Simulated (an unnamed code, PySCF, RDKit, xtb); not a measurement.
# Which structure has the formula CuGaNH4S+?

Task: start from the formula CuGaNH4S+ (charge +1), draw up candidate structures, narrow them down in stages, and characterise the one that lies lowest at 298.15 K.

Plan: many cheap relaxations first (GFN2-xTB), then density-functional screening, relaxation at r2SCAN-D4/def2-SVP, vibrations and a final energy. The numbers are computed, not measured.

7 further runs of the same task are left out: 7 set aside as unsound or not needed.

## (1) Possible bonding patterns

A program enumerates the bonding patterns with one Lewis structure each (two rings at most, one unusual centre or charged pair), with their diastereomers. O–O, O–halogen and N–halogen bonds and N–N–N chains are not drawn. That gives 72 candidates.

c002 [CuH-][SH+][NH][GaH+]; c022 [Cu][NH][SH+][GaH2]; c023 [SH+]=[NH+][GaH2-][Cu]; c032 S[N@H+]([CuH-])[GaH+]; c034 N[S@+]([CuH-])[GaH+]; c035 [NH2][Cu-][Ga+][SH2+]; c048 [SH2+][N@@H+]1[Cu-][GaH]1; c054 [NH3+][S@H]([Cu])[Ga]; c080 [Cu][NH2+][S][GaH2]; c082 S[N@H+]([Cu])[GaH2]; c125 [SH2+][NH][Ga+][CuH-]; c129 [GaH2][S@+]1[NH2+][Cu-]1; c153 N[S@H]([Cu])[GaH+]; c177 [Cu][N@@H+]1[SH+][GaH2-]1; c212 [SH][GaH][NH2+][Cu]; c226 [NH+]#[S@H]([Cu])[GaH2]; c258 [SH2+][N]([Cu])[GaH2]; c259 [SH+]=[N+]([Cu])[GaH3-]; c269 [Cu][Ga@@H-]1[NH2+][SH+]1; c293 S[NH2+][GaH][Cu]; c316 [NH2+]=[S+][GaH2-][Cu]; c324 [NH3+][Cu-][S][GaH+]; c329 [SH][Ga+][NH2+][CuH-]; c345 [NH3+][S@+]1[Cu-][GaH]1; c356 [NH3+][S][GaH][Cu]; c358 [CuH-]/[NH+]=[S+]/[GaH2]; c368 [Cu][S@@H]1[NH2+][GaH]1; c390 [CuH-][S@+]1[NH2+][GaH]1; c400 [Cu]/[S+]=[NH+]/[GaH3-]; c404 [SH+]=[N+]([CuH-])[GaH2]; c415 [Cu][S][NH2+][GaH2]; c425 [GaH2][N@@H+]1[SH+][Cu-]1; c432 [SH+]=[NH+][Cu-][GaH2]; c450 [NH2+]1[SH+][Cu-][GaH]1; c457 [CuH-]/[NH+]=[S+]\[GaH2]; c464 [SH2+][NH][GaH][Cu]; c486 [NH3+][Ga]([SH])[Cu]; c490 [NH3+][S@H]([Cu])[Ga] (triplet); c497 N[SH+][GaH][Cu]; c501 N[SH+][Cu-][GaH+]; and 32 more.

Candidates are built by distance geometry, with a force field where one applies, in up to four conformers (letters a to d). 10 starts with atoms placed at random are added, to find patterns that the rules miss.

## (2) Search with GFN2-xTB

All 130 starts are relaxed the same way. One of them, c975a (enumerated, embedded by distance geometry), in full:

start.xyz

```xyz
8
c975a
Cu    -2.306209     0.885926     1.398504
Ga     1.776688    -1.056228    -1.274339
N      0.286576     0.215096    -0.573281
S     -0.415102    -0.462201     0.460453
H     -2.917889    -0.041606     2.638009
H      0.069783     1.117131    -0.915189
H      1.383015    -2.472394    -1.629601
H      3.091323    -0.784923    -1.024677
```

Launch:

```
xtb start.xyz --gfn 2 --opt --chrg 1
```

Standard output (excerpt; [...] marks lines left out):

```text
* xtb version 6.7.1
[...]
          :  # basis functions                  38          :
[...]
          :  # electrons                        28          :
[...]
          :  Hamiltonian                  GFN2-xTB          :
[...]
          :  net charge                          1          :
          :  unpaired electrons                  0          :
[...]
   *** convergence criteria satisfied after 24 iterations ***
[...]
   *** GEOMETRY OPTIMIZATION CONVERGED AFTER 41 ITERATIONS ***
[...]
   *** convergence criteria satisfied after 3 iterations ***
[...]
         ::                     SUMMARY                     ::
         :::::::::::::::::::::::::::::::::::::::::::::::::::::
         :: total energy             -12.836871857326 Eh    ::
         :: gradient norm              0.000861225619 Eh/a0 ::
         :: HOMO-LUMO gap              1.110991701221 eV    ::
         ::.................................................::
         :: SCC energy               -12.883322244306 Eh    ::
         :: -> isotropic ES            0.144299833964 Eh    ::
         :: -> anisotropic ES         -0.000195928562 Eh    ::
         :: -> anisotropic XC         -0.056831522760 Eh    ::
         :: -> dispersion             -0.005620282094 Eh    ::
         :: repulsion energy           0.046450386980 Eh    ::
         :: add. restraining           0.000000000000 Eh    ::
         :: total charge               1.000000000000 e     ::
         :::::::::::::::::::::::::::::::::::::::::::::::::::::
[...]
        14        2.0000           -0.5971197             -16.2485 (HOMO)
        15                         -0.5562915             -15.1375 (LUMO)
[...]
          | TOTAL ENERGY              -12.836871857326 Eh   |
          | GRADIENT NORM               0.000861225619 Eh/α |
          | HOMO-LUMO GAP               1.110991701221 eV   |
           -------------------------------------------------
[...]
```

## (3) What the search left

126 of the 130 relaxations converged; 45 ended on a minimum already found. 81 distinct structures remain, the lowest 22 here:

| label | start | SMILES after | spin | energy (kcal/mol) | note |
| --- | --- | --- | --- | --- | --- |
| c597a | drawn | [NH3][Cu][Ga][SH] ‡ | singlet | 0.0 |  |
| c596b | drawn | [Cu][SH][Ga].[NH3] ‡ | singlet | 5.9 | loosely bound |
| c618b | drawn | [Cu][SH][Ga].[NH3] ‡ | singlet | 5.9 | loosely bound |
| c618a | drawn | [Ga].[NH3].[SH][Cu] ‡ | singlet | 7.9 | fell apart |
| c596a | drawn | [Ga].[NH3].[SH][Cu] ‡ | singlet | 8.1 | fell apart |
| c486b | drawn | [NH3+][Ga]([SH])[Cu] | singlet | 14.1 |  |
| c486a | drawn | [NH3].[SH][Ga][Cu] ‡ | singlet | 16.5 | loosely bound |
| c324a | drawn | [NH3][Cu][S][GaH] ‡ | singlet | 19.9 |  |
| c324b | drawn | [NH3][Cu][S][GaH] ‡ | singlet | 19.9 |  |
| c871 | random | [Cu][NH2][Ga].[SH2] ‡ | singlet | 20.3 | fell apart |
| c035b | drawn | [Cu][NH2][Ga].[SH2] ‡ | singlet | 20.9 | fell apart |
| c035a | drawn | [Cu][NH2][Ga].[SH2] ‡ | singlet | 21.0 | fell apart |
| c776b | drawn | [NH2][Ga][Cu][SH2] ‡ | singlet | 21.3 |  |
| c153a | drawn | [Ga].[NH2][SH][CuH] ‡ | singlet | 21.4 | fell apart |
| c952a | drawn | [Cu][NH2][Ga].[SH2] ‡ | singlet | 22.1 | fell apart |
| c329b | drawn | [SH][Ga]1[NH2][CuH]1 ‡ | singlet | 24.5 | bonds changed |
| c212b | drawn | [SH][Ga]1[NH2][CuH]1 ‡ | singlet | 24.9 | bonds changed |
| c922a | drawn | [CuH].[Ga].[NH2][SH] ‡ | singlet | 25.0 | fell apart |
| c329a | drawn | [SH][Ga]1[NH2][CuH]1 ‡ | singlet | 25.3 | bonds changed |
| c754a | drawn | [CuH].[Ga].[NH2][SH] ‡ | singlet | 25.4 | fell apart |
| c930b | drawn | [NH3+][GaH][S][Cu] | singlet | 26.5 |  |
| c922b | drawn | [CuH].[Ga].[NH2][SH] ‡ | singlet | 26.9 | fell apart |

‡ marks the bonded skeleton alone, with all bonds drawn single: no Lewis structure was assigned that passes a check against the bond lengths.

GFN2-xTB has no spin polarisation, so it can't rank spin states and is rough for open shells.

## (4) Second filter: single points

A choice of the minima (the low ones first, few conformers of a pattern, up to a cap) and the lowest that fell apart get a single point at r2SCAN-D4/def2-SVP on the tight-binding geometry, and one at HF/STO-3G for comparison. The lowest singlets are also tried as triplets at the same geometry (label ending in t). Within 40 kcal/mol but not screened, among others: c329a, c040. The first, c597a:

input.yaml

```yaml
crystal:
  periodic: [false, false, false]
  atoms:
    - {symbol: Cu, position_ang: [-0.176138, -0.415561, -0.126709]}
    - {symbol: Ga, position_ang: [2.032675, 0.347294, -0.535886]}
    - {symbol: "N", position_ang: [-2.071738, -1.069918, 0.153570]}
    - {symbol: S, position_ang: [4.041302, 1.070367, -1.170133]}
    - {symbol: H, position_ang: [-2.119700, -1.758078, 0.904581]}
    - {symbol: H, position_ang: [-2.440706, -1.509667, -0.689650]}
    - {symbol: H, position_ang: [-2.699392, -0.304595, 0.399269]}
    - {symbol: H, position_ang: [4.575844, 1.067740, 0.055042]}
basis:
  gaussian:
    orbitals: def2-SVP
total_charge: 1
hamiltonian:
  xc: {name: r2SCAN}
  dispersion: d4
scf:
  lower_state_search: "off"
output: {orbitals: {seedname: orbitals}}
```

Launch:

```
dft run input.yaml --threads 2 --pin off --max-ram 4350MiB --events-out events.jsonl --progress --plain --runs-dir runs
```

Standard output (excerpt; [...] marks lines left out):

```text
Warning: RAYON_NUM_THREADS=2 ignored (pool sized by the plan → 2); use --threads N
Functional definition: r2SCAN
  name "r2SCAN"
[...]
1348 factors; their error is unknown
[...]
mean field -109386.19620519 eV, -4019.8685659141 hartree, gradient 2.2e-6 eV, S^2 0.000000; 0 other end points of the search recorded, 0 dependent functions left out
reference -109386.19622274 eV, -4019.8685665588 hartree; 43, 43 occupied and 72, 72 virtual orbitals, 1348 factors
Total energy: -109386.22950143 eV, -4019.8697895281 hartree
Checks for a lower state left out: stability, starts, cluster_reference, orbital_swaps, neighbouring_geometries, increment
```

It took 2.8 s on 2 threads of Intel Xeon Platinum 8488C (Sapphire Rapids), shared host.

Relative energies in kcal/mol, each column from its lowest structure that stays in one piece:

| label | SMILES | spin | GFN2-xTB | HF/STO-3G | r2SCAN-D4/def2-SVP |
| --- | --- | --- | --- | --- | --- |
| c597a | [NH3][Cu][Ga][SH] ‡ | singlet | 0.0 | 38.1 | 0.0 |
| c324b | [NH3][Cu][S][GaH] ‡ | singlet | 19.9 | 66.2 | 1.5 |
| c324a | [NH3][Cu][S][GaH] ‡ | singlet | 19.9 | 70.5 | 1.9 |
| c930b | [NH3+][GaH][S][Cu] | singlet | 26.5 | 0.0 | 13.6 |
| c486b | [NH3+][Ga]([SH])[Cu] | singlet | 14.1 | 38.9 | 15.4 |
| c486a | [NH3].[SH][Ga][Cu] ‡ | singlet | 16.5 | 50.1 | 21.7 |
| c596b | [Cu][SH][Ga].[NH3] ‡ | singlet | 5.9 | 59.6 | 24.3 |
| c618b | [Cu][SH][Ga].[NH3] ‡ | singlet | 5.9 | 59.8 | 24.3 |
| c776b | [NH2][Ga][Cu][SH2] ‡ | singlet | 21.3 | 50.7 | 25.6 |
| c212a | [NH2]1[Cu][SH][GaH]1 ‡ | singlet | 31.2 | 34.3 | 26.7 |
| c618a | [Ga].[NH3].[SH][Cu] ‡ | singlet | 7.9 | 83.3 | 39.4 |
| c645b | [NH2][Ga]([SH2+])[Cu] | singlet | 33.0 | 54.8 | 43.3 |
| c846 | [NH2][Ga]([SH2+])[Cu] | singlet | 33.6 | 57.4 | 44.2 |
| c329b | [SH][Ga]1[NH2][CuH]1 ‡ | singlet | 24.5 | 39.8 | 56.3 |
| c615a | [NH2][Ga]1[SH][CuH]1 ‡ | singlet | 35.6 | 55.7 | 57.1 |
| c212b | [SH][Ga]1[NH2][CuH]1 ‡ | singlet | 24.9 | 40.1 | 57.5 |
| c597at | [NH3][Cu][Ga][SH] ‡ | triplet | – | – | 75.7 |
| c324bt | [NH3][Cu][S][GaH] ‡ | triplet | – | – | 81.1 |
| c573 | [H][H][Cu][NH]1[SH][Ga]1 ‡ | singlet | 35.6 | 196.4 | 91.2 |

‡ marks the bonded skeleton alone, with all bonds drawn single: no Lewis structure was assigned that passes a check against the bond lengths.

Measured from c597a, GFN2-xTB misplaces c573 by 56 kcal/mol against r2SCAN-D4/def2-SVP, so minima dropped on its energies alone could hide the lowest isomer.

## (5) A second chance for lost patterns

Some ordinary bonding patterns rearranged or fell apart under GFN2-xTB. Their starts are relaxed at r2SCAN-D4/def2-SVP instead (label ending in r). The first, c293ar:

input.yaml

```yaml
crystal:
  periodic: [false, false, false]
  atoms:
    - symbol: Cu
      position_ang: [3.012746, -1.019879, 0.285176]
    - symbol: Ga
      position_ang: [1.009382, 0.600739, -0.709882]
    - symbol: "N"
      position_ang: [-0.568929, -0.568170, -0.470455]
    - symbol: S
      position_ang: [-1.246496, 0.208613, 0.945405]
    - symbol: H
      position_ang: [-1.523404, -0.859402, 1.851515]
    - symbol: H
      position_ang: [-1.344938, -0.704131, -1.185412]
    - symbol: H
      position_ang: [-0.174579, -1.541395, -0.305957]
    - symbol: H
      position_ang: [1.926301, 1.428274, -1.390818]
basis:
  gaussian:
    orbitals: def2-SVP
total_charge: 1
hamiltonian:
  xc: {name: r2SCAN}
  dispersion: d4
scf:
  lower_state_search: "off"
relax:
  f_tol: 0.01
output:
  orbitals: {seedname: orbitals}
```

Launch:

```
dft run input.yaml --threads 2 --pin off --max-ram 4350MiB --events-out events.jsonl --progress --plain --runs-dir runs
```

Standard output (excerpt; [...] marks lines left out):

```text
Warning: RAYON_NUM_THREADS=2 ignored (pool sized by the plan → 2); use --threads N
[...]
[... 2 set-up lines as earlier in the session ...]
[...]
1348 factors; their error is unknown
[...]
mean field -109380.36320910 eV, -4019.6542072615 hartree, gradient 1.8e-6 eV, S^2 0.000000; 0 other end points of the search recorded, 0 dependent functions left out
[...]
reference -109380.36322534 eV, -4019.6542078580 hartree; 43, 43 occupied and 72, 72 virtual orbitals, 1348 factors
[...]
Atom 4 at    -0.583531    -0.653413     1.727039 Å, force    -0.000883     0.002296    -0.000833 eV/Å
Atom 5 at    -1.101151    -0.319911    -1.394064 Å, force    -0.000580    -0.000433    -0.000498 eV/Å
Atom 6 at    -0.788548    -1.681229    -0.518666 Å, force     0.000809     0.001287    -0.000351 eV/Å
Atom 7 at     1.035599     1.417810    -1.364427 Å, force     0.000510     0.000837    -0.000294 eV/Å
Dipole moment:    -0.306780    -0.673680     0.125487 e Å
Checks for a lower state left out: stability, starts, cluster_reference, orbital_swaps, neighbouring_geometries, increment
```

Run time: 62 s. Hardware: 2 threads of Intel Xeon Platinum 8488C (Sapphire Rapids), shared host.

Energies at r2SCAN-D4/def2-SVP after that relaxation, from the lowest structure of the screen (which was not relaxed at this level):

| label | SMILES | spin | energy (kcal/mol) |
| --- | --- | --- | --- |
| c293ar | S[NH2+][GaH][Cu] | singlet | 70.9 |
| c415ar | [H]1[Cu]2[S][NH2][GaH]12 ‡ | singlet | 53.5 |

‡ marks the bonded skeleton alone, with all bonds drawn single: no Lewis structure was assigned that passes a check against the bond lengths.

## (6) Refinement at r2SCAN-D4/def2-SVP

5 candidates are relaxed at r2SCAN-D4/def2-SVP (chosen among the lowest in one piece). The first, c597a:

input.yaml

```yaml
crystal:
  periodic: [false, false, false]
  atoms:
    - {symbol: Cu, position_ang: [-0.176138, -0.415561, -0.126709]}
    - {symbol: Ga, position_ang: [2.032675, 0.347294, -0.535886]}
    - {symbol: N, position_ang: [-2.071738, -1.069918, 0.153570]}
    - {symbol: S, position_ang: [4.041302, 1.070367, -1.170133]}
    - {symbol: H, position_ang: [-2.119700, -1.758078, 0.904581]}
    - {symbol: H, position_ang: [-2.440706, -1.509667, -0.689650]}
    - {symbol: H, position_ang: [-2.699392, -0.304595, 0.399269]}
    - {symbol: H, position_ang: [4.575844, 1.067740, 0.055042]}
basis:
  gaussian:
    orbitals: def2-SVP
total_charge: 1
hamiltonian:
  xc: {name: r2SCAN}
  dispersion: d4
scf:
  lower_state_search: off
relax:
  f_tol: 0.003
```

Launch:

```
dft run input.yaml --threads 2 --pin off --max-ram 4350MiB --events-out events.jsonl --progress --plain --runs-dir runs
```

Standard output (excerpt; [...] marks lines left out):

```text
Warning: RAYON_NUM_THREADS=2 ignored (pool sized by the plan → 2); use --threads N
[...]
[... 2 set-up lines as earlier in the session ...]
[...]
1348 factors; their error is unknown
[...]
mean field -109386.19620466 eV, -4019.8685658946 hartree, gradient 1.8e-6 eV, S^2 0.000000; 0 other end points of the search recorded, 0 dependent functions left out
[...]
reference -109386.19622221 eV, -4019.8685665393 hartree; 43, 43 occupied and 72, 72 virtual orbitals, 1348 factors
[...]
Atom 4 at    -2.000344    -1.717661     0.914508 Å, force    -0.000213     0.000024    -0.000071 eV/Å
Atom 5 at    -2.390901    -1.492630    -0.657208 Å, force     0.000327     0.000048    -0.000239 eV/Å
Atom 6 at    -2.600378    -0.279190     0.418835 Å, force     0.000041    -0.000007     0.000015 eV/Å
Atom 7 at     4.326901     0.976360     0.165262 Å, force    -0.000634    -0.000135    -0.000358 eV/Å
Dipole moment:    -1.279660    -0.478141     0.482082 e Å
Checks for a lower state left out: stability, starts, cluster_reference, orbital_swaps, neighbouring_geometries, increment
```

Run time: 18 s. Hardware: 2 threads of Intel Xeon Platinum 8488C (Sapphire Rapids), shared host.

Energy change by step (eV): 0.0000, -0.0843, -0.1019, -0.1058, -0.1075, -0.1077, -0.1077.

After the run. Bond lengths: Cu1–Ga2 2.258 Å, Cu1–N3 1.963 Å, Ga2–S4 2.172 Å, N3–H5 1.026 Å, N3–H6 1.026 Å, N3–H7 1.026 Å, S4–H8 1.358 Å. Angles: Cu1–Ga2–S4 178.2°, Ga2–Cu1–N3 179.6°, Cu1–N3–H5 113.1°, Cu1–N3–H6 112.9°, Cu1–N3–H7 113.1°, Ga2–S4–H8 91.5°, H5–N3–H6 105.7°, H5–N3–H7 105.7°, H6–N3–H7 105.7°.

(Part 1 of 3 ends here.)
